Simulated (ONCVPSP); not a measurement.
# An ONCV potential for Os, from input to tests

Task: generate the file, and judge it by its errors in other configurations, its logarithmic derivatives, its ghosts and its cutoff.

Program: ONCVPSP 4.0.1.1 (patched build). Reference atom: LDA (Perdew-Wang 92), scalar-relativistic, spherical and spin-unpolarised. All values are calculated.

### Step 1. The design

The settings as typed:

```
element                 : osmium (Os, Z = 76)
type                    : optimised norm-conserving Vanderbilt (ONCV)
frozen core             : [Xe] 4f14
valence charge          : 8
reference configuration : 5d6 6s2
partial waves           : 6s: rc 2.60 bohr, ncon 4, nbas 7, qcut 2.2 1/bohr, 2 projectors, debl 0.4 Ha; p scattering state at 0.3 Ha: rc 2.45 bohr, ncon 5, nbas 9, qcut 3.8 1/bohr, 2 projectors, debl 0.7 Ha; 5d: rc 2.25 bohr, ncon 3, nbas 7, qcut 7 1/bohr, 2 projectors, debl 0.9 Ha
local potential         : polynomial inside 1.65 bohr (lpopt 5, dvloc0 0 Ha)
core correction         : Teter function fitted to the true core (icmod 2), fcfact 0.55
```

The outer shells as boxes (Hund's rule for the drawing; the calculation is spin-unpolarised):

```
[Xe] core
4f [↑↓][↑↓][↑↓][↑↓][↑↓][↑↓][↑↓]
5d [↑↓][↑ ][↑ ][↑ ][↑ ]
6s [↑↓]
```

### Step 2. Generation

Os.dat

```
# ATOM AND REFERENCE CONFIGURATION
# atsym  z   nc   nv     iexc    psfile
  Os 76.00   12    2  -001012      upf
#
#   n    l    f
    1    0    2.00
    2    0    2.00
    2    1    6.00
    3    0    2.00
    3    1    6.00
    3    2   10.00
    4    0    2.00
    4    1    6.00
    4    2   10.00
    4    3   14.00
    5    0    2.00
    5    1    6.00
    5    2    6.00
    6    0    2.00
#
# PSEUDOPOTENTIAL AND OPTIMIZATION
# lmax
    2
#
#   l,   rc,      ep,       ncon, nbas, qcut
    0    2.60    0.00    4    7    2.20
    1    2.45    0.30    5    9    3.80
    2    2.25    0.00    3    7    7.00
#
# LOCAL POTENTIAL
# lloc, lpopt,  rc(5),   dvloc0
    4    5    1.65    0.00
#
# VANDERBILT-KLEINMAN-BYLANDER PROJECTORs
# l, nproj, debl
    0    2    0.40
    1    2    0.70
    2    2    0.90
#
# MODEL CORE CHARGE
# icmod, fcfact, rcfact
    2    0.55    0.95
#
# LOG DERIVATIVE ANALYSIS
# epsh1, epsh2, depsh
   -2.00    5.00    0.02
#
# OUTPUT GRID
# rlmax, drl
    6.00    0.01
#
# TEST CONFIGURATIONS
# ncnf
    4
# nvcnf
#   n    l    f
    2
    5    2    6.00
    6    0    1.00
#
    2
    5    2    6.00
    6    0    0.00
#
    2
    5    2    5.00
    6    0    0.00
#
    2
    5    2    6.00
    6    0    1.50
#
```

The run is started by

```
$ oncvpsp.x < Os.dat > Os.out
```

The output, Os.out (without the consistency checks and plot data):

```text
ONCVPSP  (Optimized Norm-Conservinng Vanderbilt PSeudopotential)
scalar-relativistic version 4.0.1.1, modified

#   n    l    f        energy (Ha)
    1    0    2.00    -2.7128288E+03
    2    0    2.00    -4.7250989E+02
    2    1    6.00    -4.1157040E+02
    3    0    2.00    -1.0994365E+02
    3    1    6.00    -9.2054561E+01
    3    2   10.00    -7.2043577E+01
    4    0    2.00    -2.3176910E+01
    4    1    6.00    -1.7307624E+01
    4    2   10.00    -1.0022327E+01
    4    3   14.00    -1.9218142E+00
    5    0    2.00    -3.3749736E+00
    5    1    6.00    -1.8762239E+00
    5    2    6.00    -2.3746054E-01
    6    0    2.00    -2.3442202E-01

Reference configufation results
  iterations    27
  all-electron total energy (Ha)   -1.72440166D+04

Begin loop to  construct optimized pseudo wave functions
and semi-local pseudopoentials for all angular momenta

   Wellstate for l =  0  n =  7
     eigenvalue =   0.1656
     asymptotic potential =   0.6656
     half-point radius =  8.4545

Calculating optimized projector #   1

 for l=   0

    Fraction of norm inside rc  0.416623
    Optimizing pswf for qcut=   2.20 a_B^-1,  ecut=   2.42 Ha
    Residual kinetic energy error=  8.36D-03 Ha

    Energy error per electron        Cutoff
         Ha          eV             Ha
         0.01000     0.27211        2.31
         0.00100     0.02721       11.68
         0.00010     0.00272       16.71
         0.00001     0.00027       20.07

Calculating optimized projector #   2

 for l=   0

    Fraction of norm inside rc  0.141280
    Optimizing pswf for qcut=   2.20 a_B^-1,  ecut=   2.42 Ha
    Residual kinetic energy error=  6.27D-03 Ha

    Energy error per electron        Cutoff
         Ha          eV             Ha
         0.01000     0.27211        2.10
         0.00100     0.02721        5.65
         0.00010     0.00272       14.26
         0.00001     0.00027       24.79

WARNING wellstate: moderately localized bound state found for n= 6 l=  1
WARNING scattering state with energy  0.05000000
WARNING will be used for the first projector

   Wellstate for l =  1  n =  6
     eigenvalue =   0.0500
     asymptotic potential =   0.5500
     half-point radius =  4.7824

   Wellstate for l =  1  n =  7
     eigenvalue =   0.7500
     asymptotic potential =   1.2500
     half-point radius =  5.1453

Calculating optimized projector #   1

 for l=   1

    Fraction of norm inside rc  0.210332
    Optimizing pswf for qcut=   3.80 a_B^-1,  ecut=   7.21 Ha
    Residual kinetic energy error=  2.56D-03 Ha

    Energy error per electron        Cutoff
         Ha          eV             Ha
         0.01000     0.27211        2.02
         0.00100     0.02721       20.89
         0.00010     0.00272       41.20
         0.00001     0.00027       46.46

Calculating optimized projector #   2

 for l=   1

    Fraction of norm inside rc  0.211507
    Optimizing pswf for qcut=   3.80 a_B^-1,  ecut=   7.21 Ha
    Residual kinetic energy error=  1.16D-03 Ha

    Energy error per electron        Cutoff
         Ha          eV             Ha
         0.01000     0.27211        3.63
         0.00100     0.02721        8.64
         0.00010     0.00272       50.91
         0.00001     0.00027       57.91

   Wellstate for l =  2  n =  6
     eigenvalue =   0.6625
     asymptotic potential =   1.1625
     half-point radius =  4.0388

Calculating optimized projector #   1

 for l=   2

    Fraction of norm inside rc  0.765128
    Optimizing pswf for qcut=   7.00 a_B^-1,  ecut=  24.50 Ha
    Residual kinetic energy error=  5.93D-08 Ha

    Energy error per electron        Cutoff
         Ha          eV             Ha
         0.01000     0.27211       11.96
         0.00100     0.02721       15.43
         0.00010     0.00272       18.27
         0.00001     0.00027       20.52

Calculating optimized projector #   2

 for l=   2

    Fraction of norm inside rc  0.172871
    Optimizing pswf for qcut=   7.00 a_B^-1,  ecut=  24.50 Ha
    Residual kinetic energy error=  9.33D-08 Ha

    Energy error per electron        Cutoff
         Ha          eV             Ha
         0.01000     0.27211       11.58
         0.00100     0.02721       15.30
         0.00010     0.00272       18.35
         0.00001     0.00027       20.84

Construct Vanderbilt / Kleinmman-Bylander projectors

B matrix Hermiticity error, ll=   0
   1   2    1.6310E-05

  Orthonormal projector coefficients  5.8171E+00  1.3830E+00

B matrix Hermiticity error, ll=   1
   1   2    3.6208E-05

  Orthonormal projector coefficients -1.1394E+01  2.3587E+00

B matrix Hermiticity error, ll=   2
   1   2    1.0125E-04

  Orthonormal projector coefficients  4.9743E+00 -8.9795E-02

Model core correction analysis
  based on d2Exc/dn_idn_j

d2excae - all-electron derivatives

   -1.651811D-02   -1.083437D-02
   -1.083315D-02   -2.132688D-02

d2excps - pseudofunction derivatives with no core correction

   -2.979177D-02   -1.380666D-02
   -1.380573D-02   -2.245832D-02

rms 2nd derivative error    6.984646E-03

amplitude prefactor, scale prefactor
   10.6525    1.1828

d2excps - pseudofunction derivatives with core correction

   -1.859993D-02   -1.173928D-02
   -1.173801D-02   -2.170424D-02

rms 2nd derivative error    1.236327E-03

Pseudoatom total energy  -15.290443

Diagnostic tests using Vanderbilt-Kleinman-Bylander pseudopotentials
  1 or more projectors used as specified by nproj input data

   l    rcore       rmatch      e in        delta e   norm test  slope test

   0   2.6109879   2.6902632  -0.2344220  -0.0000007   1.0000309   1.0000420
   0   2.6109879   2.6902632   0.1655780   0.0000004   1.0000925   1.0000925

   1   2.4593767   2.5340487   0.0500000   0.0000022   1.0001550   1.0001550
   1   2.4593767   2.5340487   0.7500000   0.0000048   1.0000585   1.0000585

   2   2.2617955   2.3304685  -0.2374605  -0.0000023   1.0000499   1.0000530
   2   2.2617955   2.3304685   0.6625395   0.0000053   1.0002620   1.0002620

 Testing for bound ghosts
   n   l    E NL Schr. Eq   E Basis Diag.   E Cutoff

       0                       -1.452694     27.42  WARNING - GHOST(-)
   1   0       -0.234423       -0.233199     27.42

       1                       -2.116382     64.85  WARNING - GHOST(-)
   2   1       -0.051187       -0.029298     64.85

   3   2       -0.237463       -0.237033     50.54

 Testing for highly-localized positive-energy ghosts
       l    <radius>/rc     E Basis Diag.   E Cutoff

       1        0.761622        2.116288     64.85  WARNING - GHOST(+)

Test configuration 0

   n   l     f        eae           eps        diff
   1   0  2.0000-2712.82878198
   2   0  2.0000 -472.50988726
   2   1  6.0000 -411.57039579
   3   0  2.0000 -109.94364875
   3   1  6.0000  -92.05456126
   3   2 10.0000  -72.04357728
   4   0  2.0000  -23.17690974
   4   1  6.0000  -17.30762397
   4   2 10.0000  -10.02232734
   4   3 14.0000   -1.92181420
   5   0  2.0000   -3.37497359
   5   1  6.0000   -1.87622392
   5   2  6.0000   -0.23746054   -0.23746282   -2.28D-06
   6   0  2.0000   -0.23442202   -0.23442268   -6.55D-07

    Total energies and differences
      AE_ref= -1.72440166D+04  AE_tst= -1.72440166D+04  dif=  0.00D+00
      PS_ref= -1.52904427D+01  PS_tst= -1.52904427D+01  dif= -3.20D-14
      PSP excitation error=  3.20D-14

Test configuration 1

   n   l     f        eae           eps        diff
   1   0  2.0000-2713.12850269
   2   0  2.0000 -472.80742472
   2   1  6.0000 -411.86800208
   3   0  2.0000 -110.24155957
   3   1  6.0000  -92.35247278
   3   2 10.0000  -72.34130624
   4   0  2.0000  -23.47499715
   4   1  6.0000  -17.60569428
   4   2 10.0000  -10.32031533
   4   3 14.0000   -2.21979924
   5   0  2.0000   -3.67327434
   5   1  6.0000   -2.17515328
   5   2  6.0000   -0.52925839   -0.52870776    5.51D-04
   6   0  1.0000   -0.49491513   -0.49499481   -7.97D-05

    Total energies and differences
      AE_ref= -1.72440166D+04  AE_tst= -1.72436544D+04  dif=  3.62D-01
      PS_ref= -1.52904427D+01  PS_tst= -1.49280770D+01  dif=  3.62D-01
      PSP excitation error= -1.75D-04

Test configuration 2

   n   l     f        eae           eps        diff
   1   0  2.0000-2713.46823949
   2   0  2.0000 -473.14418471
   2   1  6.0000 -412.20486468
   3   0  2.0000 -110.57849465
   3   1  6.0000  -92.68940984
   3   2 10.0000  -72.67804517
   4   0  2.0000  -23.81202933
   4   1  6.0000  -17.94269412
   4   2 10.0000  -10.65718904
   4   3 14.0000   -2.55653348
   5   0  2.0000   -4.00949116
   5   1  6.0000   -2.51123760
   5   2  6.0000   -0.85362412   -0.85251174    1.11D-03

    Total energies and differences
      AE_ref= -1.72440166D+04  AE_tst= -1.72430195D+04  dif=  9.97D-01
      PS_ref= -1.52904427D+01  PS_tst= -1.42929439D+01  dif=  9.97D-01
      PSP excitation error= -4.32D-04

Test configuration 3

   n   l     f        eae           eps        diff
   1   0  2.0000-2713.97572430
   2   0  2.0000 -473.65345775
   2   1  6.0000 -412.71413070
   3   0  2.0000 -111.08503463
   3   1  6.0000  -93.19595587
   3   2 10.0000  -73.18511141
   4   0  2.0000  -24.31758603
   4   1  6.0000  -18.44822490
   4   2 10.0000  -11.16270542
   4   3 14.0000   -3.06097838
   5   0  2.0000   -4.50592723
   5   1  6.0000   -2.99804571
   5   2  5.0000   -1.29723281   -1.30125317   -4.02D-03

    Total energies and differences
      AE_ref= -1.72440166D+04  AE_tst= -1.72419480D+04  dif=  2.07D+00
      PS_ref= -1.52904427D+01  PS_tst= -1.32201935D+01  dif=  2.07D+00
      PSP excitation error= -1.70D-03

Test configuration 4

   n   l     f        eae           eps        diff
   1   0  2.0000-2712.97305208
   2   0  2.0000 -472.65316126
   2   1  6.0000 -411.71370017
   3   0  2.0000 -110.08713081
   3   1  6.0000  -92.19804352
   3   2 10.0000  -72.18697052
   4   0  2.0000  -23.32048845
   4   1  6.0000  -17.45119591
   4   2 10.0000  -10.16586334
   4   3 14.0000   -2.06536432
   5   0  2.0000   -3.51877558
   5   1  6.0000   -2.02042354
   5   2  6.0000   -0.37867081   -0.37840568    2.65D-04
   6   0  1.5000   -0.36114291   -0.36119728   -5.44D-05

    Total energies and differences
      AE_ref= -1.72440166D+04  AE_tst= -1.72438681D+04  dif=  1.49D-01
      PS_ref= -1.52904427D+01  PS_tst= -1.51418626D+01  dif=  1.49D-01
      PSP excitation error= -6.81D-05
```

Run time: 6.1 s. Hardware: 1 thread of Intel Xeon Platinum 8259CL at 2.50GHz, shared host.

The projector energies used in the p channel were 0.050, 0.750 Ha; the program set a typed value aside.

Partial waves on a coarse radial grid (AE all-electron, PS pseudo):

| r (bohr) | 5d AE | 5d PS |
| --- | --- | --- |
| 0.130 | 0.2299 | 0.0038 |
| 0.260 | -0.2026 | 0.0285 |
| 0.390 | -0.3658 | 0.0886 |
| 0.520 | -0.1809 | 0.1868 |
| 0.650 | 0.1101 | 0.3146 |
| 0.780 | 0.3752 | 0.4548 |
| 0.910 | 0.5727 | 0.5874 |
| 1.040 | 0.7010 | 0.6954 |
| 1.170 | 0.7723 | 0.7686 |
| 1.300 | 0.8012 | 0.8049 |
| 1.430 | 0.8004 | 0.8089 |
| 1.560 | 0.7798 | 0.7888 |
| 1.690 | 0.7469 | 0.7535 |
| 1.820 | 0.7069 | 0.7104 |
| 1.950 | 0.6632 | 0.6644 |
| 2.080 | 0.6182 | 0.6185 |
| 2.210 | 0.5736 | 0.5736 |
| 2.340 | 0.5304 | 0.5304 |
| 2.470 | 0.4891 | 0.4891 |
| 2.600 | 0.4501 | 0.4500 |
| 2.730 | 0.4135 | 0.4135 |
| 2.860 | 0.3794 | 0.3794 |
| 2.990 | 0.3478 | 0.3478 |
| 3.120 | 0.3185 | 0.3185 |
| 3.250 | 0.2916 | 0.2915 |
| 3.380 | 0.2667 | 0.2667 |

Densities times 4π (e/bohr³); a dash where the program caps the true core:

| r (bohr) | pseudo valence | true core | model core |
| --- | --- | --- | --- |
| 0.130 | 0.02118 | – | 18.89 |
| 0.390 | 0.3379 | – | 16.55 |
| 0.650 | 1.455 | – | 12.66 |
| 0.910 | 2.568 | – | 8.397 |
| 1.170 | 2.675 | 7.769 | 4.766 |
| 1.430 | 2.032 | 2.688 | 2.267 |
| 1.690 | 1.339 | 0.8792 | 0.8733 |
| 1.950 | 0.8664 | 0.2801 | 0.2558 |
| 2.210 | 0.5709 | 0.08851 | 0.04977 |
| 2.470 | 0.3772 | 0.02801 | 0.004219 |
| 2.730 | 0.249 | 0.008912 | 1.668e-05 |
| 2.990 | 0.1644 | 0.002854 | 0.0004057 |
| 3.250 | 0.1086 | 0.0009201 | 0.0001833 |

### Step 3. The configuration tests of the same run

Energies count from the reference configuration 5d6 6s2; the error is all-electron less pseudo.

```csv
valence configuration,charge,ΔE all-electron (eV),error AE − PS (meV)
5d6 6s1,+1,9.856,-4.8
5d6 6s0,+2,27.132,-12
5d5 6s0,+3,56.288,-46
5d6 6s1.5,+0.5,4.041,-1.9
```

### Step 4. Scattering by logarithmic derivatives

Taken from the files of the generation run. The phase is arctan(r·R′/R) of the radial function R, unwrapped, with energies in Ha. A pole is an energy at which the radial function vanishes at the test radius. The pseudo phase is shifted by a multiple of π to meet the all-electron one at the reference energy. Levels narrower than the energy grid can be missing from the poles. The last column is the largest difference on the grid between −0.5 and +0.5 Ha.

| channel | radius (bohr) | reference (Ha) | poles AE | poles PS | window around the reference with phases within 0.05 rad (Ha) | largest difference near zero (rad) |
| --- | --- | --- | --- | --- | --- | --- |
| s | 2.64 | -0.23 | 0.85 | -1.44, 0.84, 4.27 | -1.4 to 2.1 | 0.000 |
| p | 2.49 | 0.05 | -1.83, 2.10 | 1.84, 2.58 | -1.6 to 1.9 | 0.001 |
| d | 2.29 | -0.24 | 0.20, 4.62 | 0.20, 4.78 | the whole range | 0.000 |

Phases (rad) along the scan:

| E (Ha) | p AE | p PS | d AE | d PS |
| --- | --- | --- | --- | --- |
| -1.98 | 0.760 | -1.694 | 1.266 | 1.266 |
| -1.62 | -1.775 | -1.816 | 1.210 | 1.210 |
| -1.26 | -1.877 | -1.889 | 1.110 | 1.110 |
| -0.90 | -1.980 | -1.985 | 0.866 | 0.866 |
| -0.54 | -2.158 | -2.160 | -0.127 | -0.127 |
| -0.18 | -2.587 | -2.587 | -1.264 | -1.264 |
| 0.18 | -3.549 | -3.549 | -1.561 | -1.561 |
| 0.54 | -4.201 | -4.202 | -1.711 | -1.711 |
| 0.90 | -4.449 | -4.449 | -1.853 | -1.853 |
| 1.26 | -4.569 | -4.571 | -2.076 | -2.075 |
| 1.62 | -4.643 | -4.653 | -2.625 | -2.620 |
| 1.98 | -4.697 | -4.869 | -3.692 | -3.681 |
| 2.34 | -4.742 | -7.816 | -4.227 | -4.220 |
| 2.70 | -4.787 | -7.868 | -4.429 | -4.423 |
| 3.06 | -4.840 | -7.903 | -4.530 | -4.524 |
| 3.42 | -4.915 | -7.936 | -4.593 | -4.587 |
| 3.78 | -5.053 | -7.971 | -4.638 | -4.631 |
| 4.14 | -5.436 | -8.014 | -4.673 | -4.665 |
| 4.50 | -6.704 | -8.070 | -4.703 | -4.693 |
| 4.86 | -7.402 | -8.155 | -4.731 | -4.718 |

### Step 5. Convergence and ghost test

From the same output: the cutoffs (Ha) at which the residual kinetic energy of the hardest occupied pseudo-wave falls to 1 and 0.1 mHa per electron are 15 Ha and 18 Ha.

The program's own ghost test: GHOST(-) flagged for s at -39.5 eV, p at -57.6 eV; GHOST(+) flagged for p at 57.6 eV.

Cutoff (Ha) at which the first wave of each channel reaches a given error (Ha per electron):

| error | s | p | d |
| --- | --- | --- | --- |
| 1.0e-02 | 2.3 | 2.0 | 12.0 |
| 3.2e-03 | 4.7 | 6.8 | 13.7 |
| 1.0e-03 | 11.7 | 20.9 | 15.4 |
| 3.2e-04 | 15.1 | 36.9 | 16.9 |
| 1.0e-04 | 16.7 | 41.2 | 18.3 |
| 3.2e-05 | 18.4 | 43.9 | 19.4 |
| 1.0e-05 | 20.1 | 46.5 | 20.5 |

### Step 6. Outcome

| quantity | value |
| --- | --- |
| cutoffs for 1 and 0.1 mHa per electron, occupied waves | 15 Ha and 18 Ha |
| bound ghosts | s at -39.53 eV, p at -57.59 eV |
| GHOST(+) flags | p at 58 eV |
| largest test error (AE − PS) | -46 meV, for 5d5 6s0 |
| largest phase difference near zero energy, channels read | 0.001 rad |
| rms error of d²Exc/dn², without and with the model core | 6.98 and 1.24 mHa |
| projector energies reset by the program | p: 0.050, 0.750 Ha |

**Reading.** A bound ghost (s, p) makes it unfit for use: electrons can fall into a state that the atom doesn't have. By total energies transferability is fair: the largest error is 46 meV on 56.3 eV, for 5d5 6s0. That test lies far up in energy; among those under 40 eV, nearer to bonding, the largest error is 12 meV. By its cutoff, 15 Ha for the looser tolerance, it is soft on the atom at that tolerance. At the looser tolerance the 5d wave is the slowest; 6s needs 12 Ha. That counts occupied waves only; other projectors can need more. Near zero energy the phases of the channels with partial waves agree within 0.001 rad. The pseudo curves have a pole with no partner nearby in the atom's: s at -1.44 Ha. The program also flags highly localised states, GHOST(+) (p). All of this concerns the isolated atom, not yet a solid.
